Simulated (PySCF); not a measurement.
# C₄H₆Te: NMR shieldings, spin-spin couplings, relativistic core levels, part 2 of 2

PySCF 2.14.0. Atoms count from 0. The steps go on from the part before.

## 7. NMR shieldings: PBE0/pcJ-1 Te:dyall-v2z, non-relativistic

The job: settings as JSON, then the geometry in Å.

```
{"job": {"kind": "hnmr", "xc": "PBE0", "basis": {"default": "pcJ-1", "Te": "dyall-v2z"}, "rel": "nr"}, "charge": 0, "multiplicity": 1}
C     -0.690085     1.467778     0.074430
C     -0.082549     0.269534    -0.106609
C     -0.612999    -0.985973     0.514743
C      1.108976     0.239565    -0.922836
Te     2.225820    -1.335134    -1.371580
H     -1.595007     1.565737     0.680157
H     -0.289934     2.377553    -0.381284
H      0.130229    -1.423079     1.199550
H     -0.807303    -1.748821    -0.255037
H     -1.540291    -0.793987     1.071158
H      1.417726     1.210181    -1.330951
```

With the program's defaults for keys left out, this is: PBE0/pcJ-1 Te:dyall-v2z GIAO NMR shielding, non-relativistic, Gaussian nuclei, gas phase.

What it wrote:

```text
non-relativistic SCF
coarse grid: 43584 points
cycle   1  E = -6769.5022547156  dE = -2.179e+02  |g| = 7.990e+00  |ddm| = 3.675e+00
cycle   2  E = -6769.5718177015  dE = -6.956e-02  |g| = 2.259e+00  |ddm| = 1.041e+00
cycle   3  E = -6769.4962847750  dE =  7.553e-02  |g| = 1.192e+00  |ddm| = 1.676e+00
cycle   4  E = -6769.5652414792  dE = -6.896e-02  |g| = 6.566e-01  |ddm| = 1.890e+00
cycle   5  E = -6769.7185605484  dE = -1.533e-01  |g| = 7.991e-02  |ddm| = 9.419e-01
cycle   6  E = -6769.7197343445  dE = -1.174e-03  |g| = 4.306e-02  |ddm| = 1.208e-01
cycle   7  E = -6769.7201614825  dE = -4.271e-04  |g| = 1.699e-02  |ddm| = 5.139e-02
cycle   8  E = -6769.7202371118  dE = -7.563e-05  |g| = 4.168e-03  |ddm| = 1.514e-02
cycle   9  E = -6769.7202417973  dE = -4.686e-06  |g| = 9.430e-04  |ddm| = 4.493e-03
final grid: 91112 points
cycle  10  E = -6769.7203692351  dE =  1.677e-07  |g| = 1.437e-03  |ddm| = 2.957e-03
cycle  11  E = -6769.7203676759  dE =  1.559e-06  |g| = 2.735e-03  |ddm| = 3.915e-03
cycle  12  E = -6769.7203695989  dE = -1.923e-06  |g| = 5.592e-04  |ddm| = 3.317e-03
cycle  13  E = -6769.7203697035  dE = -1.045e-07  |g| = 7.288e-05  |ddm| = 7.768e-04
cycle  14  E = -6769.7203697048  dE = -1.310e-09  |g| = 3.243e-05  |ddm| = 9.405e-05
converged SCF energy = -6769.7203697048
check of the scalar solution
cycle   1  E = -6769.7203697048  dE = -6.770e+03  |FDS-SDF| = 3.243e-05
cycle   2  E = -6769.7203697047  dE =  1.100e-10  |FDS-SDF| = 3.598e-05
converged, E = -6769.7203697047

Field gradients (au) and densities at the nuclei (bohr^-3)
atom        Vxx        Vyy        Vzz        centre      nuclear mean
  0 C     -0.1322    -0.2172     0.3494        125.375        125.373
  1 C     -0.1071    -0.2246     0.3318        125.318        125.316
  2 C     -0.0384    -0.0475     0.0860        125.141        125.139
  3 C     -0.1799    -0.2594     0.4393        125.441        125.438
  4 Te     3.8297     4.7994    -8.6291      98274.926      97924.816
  5 H     -0.1397    -0.1561     0.2958          0.471          0.471
  6 H     -0.1377    -0.1574     0.2951          0.471          0.471
  7 H     -0.1338    -0.1475     0.2813          0.468          0.468
  8 H     -0.1333    -0.1474     0.2807          0.468          0.468
  9 H     -0.1357    -0.1516     0.2872          0.474          0.474
 10 H     -0.1359    -0.1507     0.2866          0.470          0.470

Core orbital energies (eV)
atom   shell        mean    spread
  4 Te 1s       -30488.200   0.000
  4 Te 2s        -4585.635   0.000
  4 Te 3s         -919.427   0.000
  4 Te 4s         -158.426   0.000
  4 Te 5s          -16.410   0.000
  4 Te 2p        -4300.485   0.050
  4 Te 3p         -799.822   0.144
  4 Te 4p         -116.667   0.347
  4 Te 3d         -578.351   0.127
  4 Te 4d          -45.797   0.442

Shielding tensors (ppm)
atom      isotropic    diamagn.    paramagn.     s11        s22        s33       span
  0 C        42.01      254.43     -212.42     -58.55      50.86     133.72     192.27
  1 C        20.44      253.59     -233.15     -99.81       4.64     156.49     256.30
  2 C       161.54      245.37      -83.83     151.71     156.93     175.99      24.28
  3 C      -122.49      254.10     -376.60    -354.34    -156.81     143.67     498.01
  4 Te    -1531.66     5366.44    -6898.10   -8575.13     501.89    3478.26   12053.39
  5 H        24.35       30.49       -6.14      20.72      23.76      28.56       7.84
  6 H        25.88       30.50       -4.62      23.11      24.18      30.35       7.24
  7 H        29.06       28.70        0.36      24.37      29.12      33.68       9.32
  8 H        28.97       28.76        0.21      24.03      29.54      33.33       9.31
  9 H        29.51       29.79       -0.27      25.04      28.70      34.80       9.76
 10 H        18.39       30.24      -11.85       7.76      18.09      29.34      21.58
```

Run time: 91 s. Hardware: 1 thread of Intel Xeon Platinum 8259CL at 2.50GHz, shared host; peak memory 1.4 GiB.

## 8. Spin-spin couplings: PBE0/pcJ-1 Te:dyall-v2z, non-relativistic

Settings changed since step 7:

```diff
@@ -1,2 +1,2 @@
-{"job": {"kind": "hnmr", "xc": "PBE0", "basis": {"default": "pcJ-1", "Te": "dyall-v2z"}, "rel": "nr"}, "charge": 0, "multiplicity": 1}
+{"job": {"kind": "hj", "xc": "PBE0", "basis": {"default": "pcJ-1", "Te": "dyall-v2z"}, "rel": "nr", "atoms": [4]}, "charge": 0, "multiplicity": 1}
 C     -0.690085     1.467778     0.074430
```

Level: PBE0/pcJ-1 Te:dyall-v2z indirect spin-spin coupling, non-relativistic, Gaussian nuclei, gas phase.

What it wrote:

```text
non-relativistic SCF
coarse grid: 43584 points
cycle   1  E = -6769.5022547156  dE = -2.179e+02  |g| = 7.990e+00  |ddm| = 3.675e+00
cycle   2  E = -6769.5718177015  dE = -6.956e-02  |g| = 2.259e+00  |ddm| = 1.041e+00
cycle   3  E = -6769.4962847750  dE =  7.553e-02  |g| = 1.192e+00  |ddm| = 1.676e+00
cycle   4  E = -6769.5652414792  dE = -6.896e-02  |g| = 6.566e-01  |ddm| = 1.890e+00
cycle   5  E = -6769.7185605484  dE = -1.533e-01  |g| = 7.991e-02  |ddm| = 9.419e-01
cycle   6  E = -6769.7197343445  dE = -1.174e-03  |g| = 4.306e-02  |ddm| = 1.208e-01
cycle   7  E = -6769.7201614825  dE = -4.271e-04  |g| = 1.699e-02  |ddm| = 5.139e-02
cycle   8  E = -6769.7202371118  dE = -7.563e-05  |g| = 4.168e-03  |ddm| = 1.514e-02
cycle   9  E = -6769.7202417973  dE = -4.686e-06  |g| = 9.430e-04  |ddm| = 4.493e-03
final grid: 91112 points
cycle  10  E = -6769.7203692351  dE =  1.677e-07  |g| = 1.437e-03  |ddm| = 2.957e-03
cycle  11  E = -6769.7203676759  dE =  1.559e-06  |g| = 2.735e-03  |ddm| = 3.915e-03
cycle  12  E = -6769.7203695989  dE = -1.923e-06  |g| = 5.592e-04  |ddm| = 3.317e-03
cycle  13  E = -6769.7203697035  dE = -1.045e-07  |g| = 7.288e-05  |ddm| = 7.768e-04
cycle  14  E = -6769.7203697048  dE = -1.310e-09  |g| = 3.243e-05  |ddm| = 9.405e-05
converged SCF energy = -6769.7203697048
two-component SCF
cycle   1  E = -6769.7203697048  dE = -6.770e+03  |FDS-SDF| = 3.243e-05
cycle   2  E = -6769.7203697047  dE =  8.367e-11  |FDS-SDF| = 3.598e-05
converged, E = -6769.7203697047

Indirect spin-spin couplings
  i        j     bonds      J/Hz   K/1e19 T2/J   anisotropy/Hz
  4 125Te   0  13C    3     -303.36      315.64      -930.3
  4 125Te   1  13C    2      115.00     -119.66       756.1
  4 125Te   2  13C    3       -3.31        3.45       -73.3
  4 125Te   3  13C    1      323.80     -336.90     -1563.0
  4 125Te   5   1H    4      -14.05        3.67       433.7
  4 125Te   6   1H    4      -20.53        5.37       425.5
  4 125Te   7   1H    4      -10.09        2.64       248.0
  4 125Te   8   1H    4       -9.26        2.42       228.7
  4 125Te   9   1H    4       -3.49        0.91        34.5
  4 125Te  10   1H    2      -21.91        5.74       396.3
```

It took 3.8 min on 1 thread of Intel Xeon Platinum 8259CL at 2.50GHz, shared host; peak memory 1.2 GiB.

The run ended normally, but its values are not to be used for the molecule: the reference is near a triplet instability, so Fermi-contact and spin-dipole terms are unreliable.

## 9. Shieldings side by side

| run | Te4 | C3 | C0 | H10 | C1 | C2 | H6 | time |
| --- | --- | --- | --- | --- | --- | --- | --- | --- |
| step 6, PBE0/pcJ-1 Te:dyall-v2z, spin-free | -2300.8 | -128.1 | 42.9 | 18.1 | 20.7 | 161.7 | 25.9 | 98 s |
| step 7, PBE0/pcJ-1 Te:dyall-v2z, non-relativistic | -1531.7 | -122.5 | 42.0 | 18.4 | 20.4 | 161.5 | 25.9 | 91 s |

## 10. Outcome

This closing draws on all 2 parts.

```
                                                                     quantity                                                   value
                                         rotational constants (main isotopes)                                    8.64, 1.23, 1.08 GHz
       Te4 3d5/2 binding energy (step 5, PBE0/pcJ-1 Te:dyall-v2z, spin–orbit)                                576.5 eV, 3d3/2 587.2 eV
energy from spin-orbit coupling (step 5, PBE0/pcJ-1 Te:dyall-v2z, spin–orbit)                                              -1.0884 Eh
                      shieldings (step 6, PBE0/pcJ-1 Te:dyall-v2z, spin-free)  C0 42.9, C1 20.7, C2 161.7, C3 -128.1, Te4 -2300.8 ppm
               shieldings (step 7, PBE0/pcJ-1 Te:dyall-v2z, non-relativistic)  C0 42.0, C1 20.4, C2 161.5, C3 -122.5, Te4 -1531.7 ppm
                                                                         runs                      0 failed, 3 ended on unsound input
```

**Reading.** Relaxing lowered the energy by 0.141 eV in 6 steps; the close pair that moved most is C0–C1, from 1.315 to 1.356 Å. In step 6, Te4 has the widest tensor, 13707 ppm. Te4 moves most between the runs, by 769 ppm; the labels say what changes from run to run. 
